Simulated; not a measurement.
# Tm2Ta: one candidate of a structure search, part 3 of 3

The task: take a trial cell of Tm2Ta to zero force and stress.

DFT PBE, scalar-relativistic, plane waves, PAW; 4f electrons in the core of a trivalent norm-conserving potential. The steps go on from the part before.

## Step 4: Relaxation on the finer mesh

The end of the coarse run is made exact in the group found at a tolerance of 0.06 Å and reduced to its primitive cell.

File input.yaml:

```yaml
crystal:
  lattice:
    - [0.0, 3.4895280559, 3.4895280559]
    - [3.4895280559, 0.0, 3.4895280559]
    - [3.4895280559, 3.4895280559, 0.0]
  atoms:
    - { symbol: Tm, position: [0.0, 0.0, 0.0] }
    - { symbol: Tm, position: [0.75, 0.75, 0.75] }
    - { symbol: Ta, position: [0.25, 0.25, 0.25] }
basis:
  ecutwfc: 690
kpoints:
  mp_grid: { grid: [12, 12, 12] }
hamiltonian:
  xc: pbe
  pseudopotentials:
    kind: paw
    paw: { Tm: "pseudopotentials/pbe/nc/lanthanide_3plus/Tm.nc.paw" }
scf:
  occupations: { method: gaussian, width: 0.1 }
output:
  forces: true
  stress: true
  eigenvalues: true
  write_density: true
  write_potential: true
  elf: true
  volumetric_format: npy
relax:
  adjacent_minimum: "off"
  f_tol: 0.01
  max_steps: 80
  cell: { stress_tol: 0.05 }
```

Run with:

```console
$ dft run input.yaml --threads 1 --pin off --max-ram 2560MiB --backend cpu --events-out ev --progress --plain --runs-dir out
```

The log of the run:

```text
Warning: RAYON_NUM_THREADS=1 ignored (pool sized by the plan → 1); use --threads N
Tm: read from a norm-conserving record beside PAW files; such a site has no one-centre terms, and under a hybrid no exact exchange with its core (scaled_semilocal), whatever hamiltonian.pseudopotentials.frozen_core_exchange says
Engine: dft, aarch64-unknown-linux-gnu
Pseudopotentials: kind: paw
Pseudopotential: Tm, nc, valence charge 11, recommended cutoff 680.284656 eV (normal), <dir>
Pseudopotential: Ta, paw, valence charge 13, recommended cutoff 420 eV (normal), Ta.paw
Functional definition: PBE
  parameter kappa = 0.804
  parameter beta = 0.06672455060314922
  exchange = pbe_x(kappa = kappa, mu = beta*pi^2/3)
  correlation = pbe_c(beta = beta)
Crystal: 3 atoms, lattice volume = 84.983 Å³
Basis set: ecut = 690 eV, 3479 PW (Γ), exchange–correlation on 90×90×90 points (8 copies of the dense FFT grid, shifted against one another)
Bands: 22, of which v1, the nominal top of the filled ones, is band 18 counted from 1 (17 counted from 0)
Symmetry: 24 space group operations
Space group: F-43m (ITA 216), of the structure as read, at distance tolerance 4.4e-5 Å
k-points: 72 of 1728 (time reversal used)
Non-local potential: Tm, projectors of the file, l = 0: 2, l = 1: 2, l = 2: 2, l = 3: 1
Non-local potential: Ta, projectors of the file, l = 0: 3, l = 1: 2, l = 2: 2, l = 3: 1
PAW form: soft (Blöchl's): semilocal exchange-correlation on the pseudo side does not see the compensation charge
PAW one-centre angular grid: Ta, 590 points (default); XC on 64 Gauss nodes
Initial density: superposition of atomic densities (chi_scale 0.1, normalization cell, long waves kept (reshape's long-wave potential 0.00 eV rms))
Initial wavefunctions: pseudopotential atomic-orbital guess
Functional: x = pbe(κ = 0.804, μ = 0.2195149727645171), c = pbe(β = 0.06672455060314922)
SCF iter   1: F=—  HF=-12424.581798 eV  |F-HF|=—  |Δ(HF+E_count)|=         —  Δρ=3.78e-2  dr2=2.90e0  ethr=3.10e-3  ⟨swp⟩=4.4  Hψ=6447  notcnv=0
preconditioner: auto → Kerker (q_TF=auto, 2.353 Å⁻¹)  [metal: Δε(μ)=0.019 eV  Ē_g=2.580 eV  σ=0.100 eV  W_gap=0.11  n_scr=14 (ndim 8)  ℏωp=13.4 eV  f_vac=0.000  D(μ)=7.77/eV (n_scr^D=112)]
SCF iter   2: F=—  HF=-12424.121993 eV  |F-HF|=—  |Δ(HF+E_count)|=   4.60e-1  Δρ=1.20e-2  dr2=2.00e-1  ethr=3.10e-3  ⟨swp⟩=3.0  Hψ=3000  notcnv=0
SCF iter   3: F=—  HF=-12424.109759 eV  |F-HF|=—  |Δ(HF+E_count)|=   1.22e-2  Δρ=7.77e-3  dr2=7.29e-2  ethr=5.71e-4  ⟨swp⟩=1.1  Hψ=1589  notcnv=0
SCF iter   4: F=—  HF=-12424.103148 eV  |F-HF|=—  |Δ(HF+E_count)|=   6.61e-3  Δρ=1.90e-3  dr2=4.52e-3  ethr=2.08e-4  ⟨swp⟩=2.0  Hψ=2110  notcnv=0
SCF iter   5: F=—  HF=-12424.103071 eV  |F-HF|=—  |Δ(HF+E_count)|=   7.68e-5  Δρ=3.89e-4  dr2=3.37e-4  ethr=1.29e-5  ⟨swp⟩=2.4  Hψ=2131  notcnv=0
SCF iter   6: F=—  HF=-12424.103059 eV  |F-HF|=—  |Δ(HF+E_count)|=   1.25e-5  Δρ=1.29e-4  dr2=3.28e-5  ethr=9.62e-7  ⟨swp⟩=2.0  Hψ=1994  notcnv=0
SCF iter   7: F=—  HF=-12424.103140 eV  |F-HF|=—  |Δ(HF+E_count)|=   8.15e-5  Δρ=3.50e-5  dr2=2.36e-6  ethr=9.37e-8  ⟨swp⟩=2.0  Hψ=2010  notcnv=0
SCF iter   8: F=—  HF=-12424.103141 eV  |F-HF|=—  |Δ(HF+E_count)|=   2.77e-7  Δρ=9.35e-6  dr2=1.75e-7  ethr=6.74e-9  ⟨swp⟩=2.0  Hψ=2028  notcnv=0
SCF iter   9: F=-12424.103141 eV  HF=-12424.103141 eV  |F-HF|=3.03e-9  |Δ(HF+E_count)|=   1.32e-8  Δρ=1.52e-6  dr2=1.97e-9  ethr=2.86e-10  ⟨swp⟩=10.3  Hψ=11000  notcnv=0
SCF 1 converged in 9 iterations: F = -12424.103141 eV  dr2 = 1.97e-9
relax step   1: F+E_penalty+E_count = -12424.10314054 eV  Δ(F+E_penalty+E_count) = +0.000e0 eV  max|allowed force component| = 7.710e-17 eV/Å  Δτ_max = 0.0000 Å  P = +0.193 GPa  Ω = 84.983 Å³  (9 SCF iters, dr2 threshold 1.00e-7 eV, accepted)
Crystal: 3 atoms, lattice volume = 85.423 Å³
Basis set: ecut = 690 eV, 3527 PW (Γ), exchange–correlation on 90×90×90 points (8 copies of the dense FFT grid, shifted against one another)
Initial density: handed on by an earlier stage of this run
Initial wavefunctions: those handed on with the density
iter 1 solved again at ethr=5.61e-7 eV; its pass at ethr=3.10e-3 eV (dr2=1.96e-4 eV) is discarded
SCF iter   1: F=—  HF=-12424.102608 eV  |F-HF|=—  |Δ(HF+E_count)|=         —  Δρ=2.71e-4  dr2=1.69e-4  ethr=5.61e-7  ⟨swp⟩=2.0  Hψ=9008  notcnv=0
preconditioner: auto → Kerker (q_TF=auto, 2.351 Å⁻¹)  [metal: Δε(μ)=0.010 eV  Ē_g=2.533 eV  σ=0.100 eV  W_gap=0.06  n_scr=14 (ndim 8)  ℏωp=13.3 eV  f_vac=0.000  D(μ)=7.46/eV (n_scr^D=88)]
SCF iter   2: F=—  HF=-12424.102586 eV  |F-HF|=—  |Δ(HF+E_count)|=   2.19e-5  Δρ=1.22e-4  dr2=2.98e-5  ethr=4.82e-7  ⟨swp⟩=2.0  Hψ=1926  notcnv=0
SCF iter   3: F=—  HF=-12424.102654 eV  |F-HF|=—  |Δ(HF+E_count)|=   6.85e-5  Δρ=7.25e-5  dr2=1.25e-5  ethr=8.51e-8  ⟨swp⟩=1.4  Hψ=1642  notcnv=0
SCF iter   4: F=—  HF=-12424.102651 eV  |F-HF|=—  |Δ(HF+E_count)|=   3.68e-6  Δρ=2.16e-5  dr2=1.04e-6  ethr=3.58e-8  ⟨swp⟩=2.0  Hψ=1996  notcnv=0
SCF iter   5: F=—  HF=-12424.102651 eV  |F-HF|=—  |Δ(HF+E_count)|=   1.03e-7  Δρ=9.78e-6  dr2=1.60e-7  ethr=2.98e-9  ⟨swp⟩=2.0  Hψ=2011  notcnv=0
SCF iter   6: F=-12424.102651 eV  HF=-12424.102651 eV  |F-HF|=6.48e-10  |Δ(HF+E_count)|=  1.33e-10  Δρ=1.71e-6  dr2=4.50e-9  ethr=2.65e-10  ⟨swp⟩=8.7  Hψ=9886  notcnv=0
SCF 2 converged in 6 iterations: F = -12424.102651 eV  dr2 = 4.50e-9
relax step   2: F+E_penalty+E_count = -12424.10265067 eV  Δ(F+E_penalty+E_count) = +4.899e-4 eV  max|allowed force component| = 5.860e-17 eV/Å  Δτ_max = 0.0000 Å  P = -0.078 GPa  Ω = 85.423 Å³  energy of the carried Pulay correction = -6.469e-4 eV  (6 SCF iters, dr2 threshold 9.27e-8 eV, accepted)
Crystal: 3 atoms, lattice volume = 85.296 Å³
iter 1 solved again at ethr=4.70e-8 eV; its pass at ethr=3.10e-3 eV (dr2=1.64e-5 eV) is discarded
SCF iter   1: F=—  HF=-12424.102793 eV  |F-HF|=—  |Δ(HF+E_count)|=         —  Δρ=7.84e-5  dr2=1.41e-5  ethr=4.70e-8  ⟨swp⟩=2.0  Hψ=9011  notcnv=0
preconditioner: auto → Kerker (q_TF=auto, 2.352 Å⁻¹)  [metal: Δε(μ)=0.009 eV  Ē_g=2.535 eV  σ=0.100 eV  W_gap=0.05  n_scr=14 (ndim 8)  ℏωp=13.3 eV  f_vac=0.000  D(μ)=7.47/eV (n_scr^D=88)]
SCF iter   2: F=—  HF=-12424.102868 eV  |F-HF|=—  |Δ(HF+E_count)|=   7.49e-5  Δρ=3.51e-5  dr2=2.42e-6  ethr=4.04e-8  ⟨swp⟩=2.0  Hψ=1926  notcnv=0
SCF iter   3: F=—  HF=-12424.102868 eV  |F-HF|=—  |Δ(HF+E_count)|=   3.86e-7  Δρ=2.08e-5  dr2=1.01e-6  ethr=6.91e-9  ⟨swp⟩=1.4  Hψ=1632  notcnv=0
SCF iter   4: F=—  HF=-12424.102867 eV  |F-HF|=—  |Δ(HF+E_count)|=   2.99e-7  Δρ=6.09e-6  dr2=8.35e-8  ethr=2.89e-9  ⟨swp⟩=2.0  Hψ=1995  notcnv=0
SCF iter   5: F=-12424.102867 eV  HF=-12424.102867 eV  |F-HF|=8.07e-9  |Δ(HF+E_count)|=   9.61e-9  Δρ=2.79e-6  dr2=1.31e-8  ethr=4.29e-11  ⟨swp⟩=6.7  Hψ=10243  notcnv=0
SCF 3 converged in 5 iterations: F = -12424.102867 eV  dr2 = 1.31e-8
relax step   3: F+E_penalty+E_count = -12424.10286745 eV  Δ(F+E_penalty+E_count) = -2.168e-4 eV  max|allowed force component| = 4.086e-17 eV/Å  Δτ_max = 0.0000 Å  P = -0.000 GPa  Ω = 85.296 Å³  energy of the carried Pulay correction = -4.609e-4 eV  (5 SCF iters, dr2 threshold 1.50e-8 eV, accepted)
Initial wavefunctions: pseudopotential atomic-orbital guess (no wavefunctions were taken with the density)
iter 1 solved again at ethr=1.15e-7 eV; its pass at ethr=3.10e-3 eV (dr2=4.03e-5 eV) is discarded
SCF iter   1: F=—  HF=-12424.103214 eV  |F-HF|=—  |Δ(HF+E_count)|=         —  Δρ=1.36e-5  dr2=2.01e-8  ethr=1.15e-7  ⟨swp⟩=3.5  Hψ=11324  notcnv=0
preconditioner: auto → Kerker (q_TF=auto, 2.352 Å⁻¹)  [metal: Δε(μ)=0.009 eV  Ē_g=2.536 eV  σ=0.100 eV  W_gap=0.05  n_scr=14 (ndim 8)  ℏωp=13.3 eV  f_vac=0.000  D(μ)=7.46/eV (n_scr^D=88)]
SCF iter   2: F=—  HF=-12424.103287 eV  |F-HF|=—  |Δ(HF+E_count)|=   7.35e-5  Δρ=7.07e-6  dr2=4.26e-9  ethr=5.73e-11  ⟨swp⟩=2.8  Hψ=3139  notcnv=0
SCF iter   3: F=—  HF=-12424.103287 eV  |F-HF|=—  |Δ(HF+E_count)|=   1.17e-8  Δρ=1.98e-6  dr2=7.90e-10  ethr=1.22e-11  ⟨swp⟩=2.9  Hψ=2953  notcnv=0
SCF iter   4: F=—  HF=-12424.103287 eV  |F-HF|=—  |Δ(HF+E_count)|=   1.18e-9  Δρ=3.07e-7  dr2=8.92e-11  ethr=2.26e-12  ⟨swp⟩=2.9  Hψ=2852  notcnv=0
SCF iter   5: F=-12424.103287 eV  HF=-12424.103287 eV  |F-HF|=1.82e-12  |Δ(HF+E_count)|=  7.09e-11  Δρ=1.10e-7  dr2=2.10e-11  ethr=1.00e-12  ⟨swp⟩=6.9  Hψ=7602  notcnv=0
SCF 4 converged in 5 iterations: F = -12424.103287 eV  dr2 = 2.10e-11
relax step   4: F+E_penalty+E_count = -12424.10328746 eV  Δ(F+E_penalty+E_count) = -4.200e-4 eV  max|allowed force component| = 4.703e-17 eV/Å  Δτ_max = 0.0000 Å  P = +0.008 GPa  Ω = 85.296 Å³  stress off target by 8.25e-3 GPa  SCF on the basis re-selected at this cell (its energy is not comparable with the rows above)  (5 SCF iters)
basis re-selected at this cell: Δ(F+E_penalty+E_count) = -4.200e-4 eV, ΔP = +0.009 GPa vs the last step (what re-selecting the basis moved, of the pressure what is left beyond the Pulay correction that the steps carried, after the strain that the cell walked since its last selection, with what the two solves' SCF thresholds leave and, on support functions, any second-order correction that the steps lacked; it is no measure of the basis error at this ecutwfc). This SCF's stress stands 8.25e-3 GPa from its target on what of the cell is left free (relax.cell.stress_tol is 5.00e-2 GPa) and its largest allowed force component is 4.70e-17 eV/Å (relax.f_tol is 1.00e-2 eV/Å): within both
SCF converged after 5 iterations
Free energy (F): -12424.103287 eV
Harris-Foulkes:  -12424.103287 eV  (|F-HF|=1.82e-12)
Internal energy: -12424.065966 eV  (E = F + TS)
E sigma→0 (E₀):  -12424.084627 eV
Entropy (-TS):   -0.037322 eV (-12.441 meV/atom)
Fermi energy:    10.586411 eV
--- Per-component energies (eV) ---
  E_band       = -496.595623
  E_kinetic    = 989.606600
  E_local      = -2164.950118  (includes V_loc(G=0)·N_el)
  E_nonlocal   = -20.348066
  E_hartree    = 716.526929
  E_xc         = -850.222178
  E_vxc        = -622.592433  (∫ρ·V_xc dr)
  E_paw        = -8395.671740  (= ΣΔE_a)
  E_vpaw       = -111.365443  (= ΣTr[D̂ρ^β])
  E_aug_tail   = 0.000001  (compensation charges beyond the density's cutoff)
  E_ewald      = -2699.007395
  E_smearing   = -0.037322  (= −TS)
  E_closure    = 0.000000  (closes the sum)
  Σ components = -12424.103287   (vs F -12424.103287, Δ=0.00e0)
--- Forces (eV/Å), atoms counted from 1 ---
  atom   1  Tm     0.00000000     0.00000000    -0.00000000
  atom   2  Tm    -0.00000000    -0.00000000     0.00000000
  atom   3  Ta     0.00000000     0.00000000    -0.00000000
  max |Σ_I F_I| component: 6.48e-17 eV/Å
--- Stress (GPa, compression-positive) ---
        0.008254       0.000000       0.000000
        0.000000       0.008254      -0.000000
        0.000000      -0.000000       0.008254
  P = ⅓ Tr σ = 0.0083 GPa (0.083 kbar)
--- Band table (eV; the first three rows and the last of 72) ---
  k-point 0: bands = ["-57.2982", "-41.9188", "-41.1430", "-23.7755", "-23.7755", "-23.7755", "-14.8451", "-14.8451", "-14.8451", "-14.0205", "-14.0205", "-14.0205", "4.9249", "8.9980", "8.9980", "10.2425", "10.2425", "10.2425", "11.4970", "11.4970", "11.4970", "14.7476"]
  k-point 1: bands = ["-57.2982", "-41.9185", "-41.1434", "-23.7756", "-23.7756", "-23.7755", "-14.8481", "-14.8481", "-14.8450", "-14.0219", "-14.0172", "-14.0172", "5.0183", "9.0395", "9.0395", "10.1628", "10.2709", "10.2709", "11.4236", "11.4712", "11.4712", "14.4622"]
  k-point 2: bands = ["-57.2982", "-41.9175", "-41.1446", "-23.7757", "-23.7757", "-23.7755", "-14.8563", "-14.8563", "-14.8450", "-14.0246", "-14.0082", "-14.0082", "5.2919", "9.1622", "9.1622", "9.9880", "10.3445", "10.3445", "11.1272", "11.4073", "11.4073", "13.9501"]
  k-point 71: bands = ["-57.2981", "-41.9116", "-41.1514", "-23.7790", "-23.7778", "-23.7734", "-14.9383", "-14.9316", "-14.7513", "-14.1197", "-13.9316", "-13.9230", "7.9615", "8.5740", "8.8789", "9.0130", "10.6473", "10.9645", "11.0076", "11.3307", "11.4945", "12.6261"]
--- Relaxed structure (3 steps of the walk, 3 accepted, 1 SCFs on fresh bases) ---
  F+E_penalty+E_count = -12424.10328746 eV   max|allowed force component| = 4.703e-17 eV/Å   (the final SCF, on the basis selected at the relaxed cell)
  cell:  # Å, volume = 85.2964 Å³
    - [-2.9553157790794417e-33, 3.493817263223054, 3.493817263223054]
    - [3.493817263223054, 1.4267041692107653e-33, 3.493817263223054]
    - [3.493817263223054, 3.493817263223054, -2.3948248554609272e-33]
  atoms:
    - { symbol: Tm, position: [-3.4569073751781217e-34, 1.226242731171562e-34, 4.1396172372290985e-34] }
    - { symbol: Tm, position: [0.7500000000000002, 0.7500000000000002, 0.7500000000000002] }
    - { symbol: Ta, position: [0.25, 0.25, 0.25] }
```

Wall time 1.8 min (1 thread of Arm Neoverse V1, shared host); peak memory 0.52 GiB.

Relaxation path:

| step | E - E(step 1) (eV/cell) | largest force component (eV/Å) | pressure (GPa) | volume (Å³) |
| --- | --- | --- | --- | --- |
| 1 | 0.0000 | 0.0000 | 0.19 | 84.98 |
| 2 | 0.0005 | 0.0000 | -0.08 | 85.42 |
| 3 | 0.0003 | 0.0000 | 0.00 | 85.30 |
| 4 | -0.0001 | 0.0000 | 0.01 | 85.30 |

Step 1 is the start. Step 4 repeats the geometry before it on a plane-wave basis chosen anew for that cell, so its energy need not be comparable with the rows above.

Lengths and angles in the start's conventional setting:

|  | before | after | change |
| --- | --- | --- | --- |
| a (Å) | 6.979 | 6.988 | +0.1 % |
| b (Å) | 6.979 | 6.988 | +0.1 % |
| c (Å) | 6.979 | 6.988 | +0.1 % |
| volume (Å³/atom) | 28.33 | 28.43 | +0.4 % |
| shortest distance (Å) | 3.022 | 3.026 | +0.1 % |
| space group (0.01 Å) | F-43m | F-43m | same |

The run keeps the 24 symmetry operations of the start, so it could not have lowered the symmetry.

The maps below are laid out on this run's own conventional cell (a, b, c = 6.988, 6.988, 6.988 Å).

Density in a lattice plane of the grid's cell (edges 6.99 and 6.99 Å, at 0.250 of the third edge), which holds Tm and Ta.

Values in e/Å³, 12 rows by 12 columns:
```
0.11 0.14 0.23 0.35 0.23 0.14 0.11 0.11 0.17 0.28 0.17 0.11
0.14 0.23 1.48 3.63 1.48 0.23 0.14 0.17 1.27 3.15 1.27 0.17
0.16 0.35 3.63 3.15 3.63 0.35 0.16 0.28 3.14 1.25 3.15 0.28
0.14 0.23 1.47 3.63 1.48 0.23 0.14 0.17 1.28 3.14 1.27 0.17
0.11 0.14 0.23 0.35 0.23 0.14 0.11 0.11 0.17 0.28 0.17 0.11
0.10 0.11 0.14 0.16 0.14 0.11 0.10 0.11 0.14 0.16 0.14 0.11
0.11 0.11 0.17 0.28 0.17 0.11 0.11 0.14 0.23 0.35 0.23 0.14
0.14 0.17 1.27 3.15 1.27 0.17 0.14 0.23 1.48 3.63 1.48 0.23
0.16 0.28 3.14 1.25 3.15 0.28 0.16 0.35 3.63 3.15 3.63 0.35
0.14 0.17 1.28 3.14 1.27 0.17 0.14 0.23 1.47 3.63 1.48 0.23
0.11 0.11 0.17 0.28 0.17 0.11 0.11 0.14 0.23 0.35 0.23 0.14
0.10 0.11 0.14 0.16 0.14 0.11 0.10 0.11 0.14 0.16 0.14 0.11
```
Columns run along the first of these edges and rows up along the second, over one cell in 12 and 12 even steps from the bottom left corner. Atoms in the plane (fractional): Tm at (0.25, 0.25), Tm at (0.75, 0.75), Ta at (0.25, 0.75), Ta at (0.75, 0.25).

ELF in the same plane.

Ten even steps from '0' (0.03) to '9' (0.86):
```
344444444444433322222333
554223432245532113431123
553247874235531269996213
652487578425631698689613
653683038635632794049723
652487578425631698689613
553247874235531269996213
554223432245532113431123
344444444444433322222333
334566666543334566666543
433322222333344444444444
532113431123554223432245
531269996213553247874235
631698689613652487578425
632794049723653683038635
631698689613652487578425
531269996213553247874235
532113431123554223432245
433322222333344444444444
334566666543334566666543
```
Columns run along the first of these edges and rows up along the second, over one cell in 24 and 20 even steps from the bottom left corner. Atoms in the plane (fractional): Tm at (0.25, 0.25), Tm at (0.75, 0.75), Ta at (0.25, 0.75), Ta at (0.75, 0.25).

Both are smooth fields of the valence electrons: close to the nuclei they are not physical.

Maxima of ELF outside the ion cores: 0.56 between the atoms, 1.8 Å from Ta.

## Step 5: Variant: hubbard.sites [{species: Ta, l: d, u_eff: 1.0}], hubbard.double_counting amf

File input.yaml:

```yaml
crystal:
  lattice:
    - [0.0, 3.4938172632, 3.4938172632]
    - [3.4938172632, 0.0, 3.4938172632]
    - [3.4938172632, 3.4938172632, 0.0]
  atoms:
    - { symbol: Tm, position: [0.0, 0.0, 0.0] }
    - { symbol: Tm, position: [0.75, 0.75, 0.75] }
    - { symbol: Ta, position: [0.25, 0.25, 0.25] }
basis:
  ecutwfc: 690
kpoints:
  mp_grid: { grid: [12, 12, 12] }
hamiltonian:
  xc: pbe
  pseudopotentials:
    kind: paw
    paw: { Tm: "pseudopotentials/pbe/nc/lanthanide_3plus/Tm.nc.paw" }
  hubbard: { sites: [{ species: Ta, l: d, u_eff: 1.0 }], double_counting: amf }
scf:
  occupations: { method: gaussian, width: 0.1 }
output:
  forces: true
  eigenvalues: true
  stress: true
```

Run with:

```console
$ dft run input.yaml --threads 1 --pin off --max-ram 2560MiB --backend cpu --events-out ev --progress --plain --runs-dir out
```

The log of the run (excerpt; [...] marks lines left out):

```text
Warning: RAYON_NUM_THREADS=1 ignored (pool sized by the plan → 1); use --threads N
Tm: read from a norm-conserving record beside PAW files; such a site has no one-centre terms, and under a hybrid no exact exchange with its core (scaled_semilocal), whatever hamiltonian.pseudopotentials.frozen_core_exchange says
[...]
--- Forces (eV/Å), atoms counted from 1 ---
  atom   1  Tm     0.00000000    -0.00000000    -0.00000000
  atom   2  Tm    -0.00000000    -0.00000000    -0.00000000
  atom   3  Ta     0.00000000    -0.00000000     0.00000000
[...]
--- Stress (GPa, compression-positive) ---
        0.150811      -0.000000       0.000000
       -0.000000       0.150811      -0.000000
        0.000000       0.000000       0.150811
  P = ⅓ Tr σ = 0.1508 GPa (1.508 kbar)
--- Band table (eV; the first three rows and the last of 72) ---
[... band rows left out ...]
[...]
Occupation matrices written to <dir>
```

Run time: 25 s. Hardware: 1 thread of Arm Neoverse V1, shared host; peak memory 0.66 GiB.

```csv
run,ending,energy change,pressure (GPa),gap (eV),force (eV/Å),cycles,time
step 4,converged,0,0.0,0.00,0.00,-,1.8 min
variant,converged,-10.8 meV/atom (Hubbard term changed: no physical gain or loss),0.2,0.00,0.00,9,25 s
```

Changing the Hubbard U and double counting of the Hubbard term moves the energy by -10.8 meV/atom. The U term adds an energy of its own, so the shift says nothing about which run is better.

## Step 6: Summary of results

This closing draws on all 3 parts. Changes of volume or cell count from the first structure of part 1.

```
                              quantity                                                                      value
symmetry at the end (tolerance 0.05 Å)                                                space group F-43m (No. 216)
                     conventional cell  a = 6.988 Å, b = 6.988 Å, c = 6.988 Å, α = 90.00°, β = 90.00°, γ = 90.00°
                                volume                                                              28.43 Å³/atom
              energy over the elements                                                              +1.29 eV/atom
                       gap on the mesh                                                               none (metal)
```

What this shows: The space group F-43m (No. 216) is kept, and the volume per atom grows by 26.0 % from the first guess. With a positive formation energy it can't be a ground state. No finished test with a distortion of lower symmetry is shown, so the end may be a saddle point. The runs treat Ta, Tm without spin-orbit coupling. The lanthanide's 4f electrons sit in the core of its potential, so it is trivalent by construction and shows no f bands or moments.
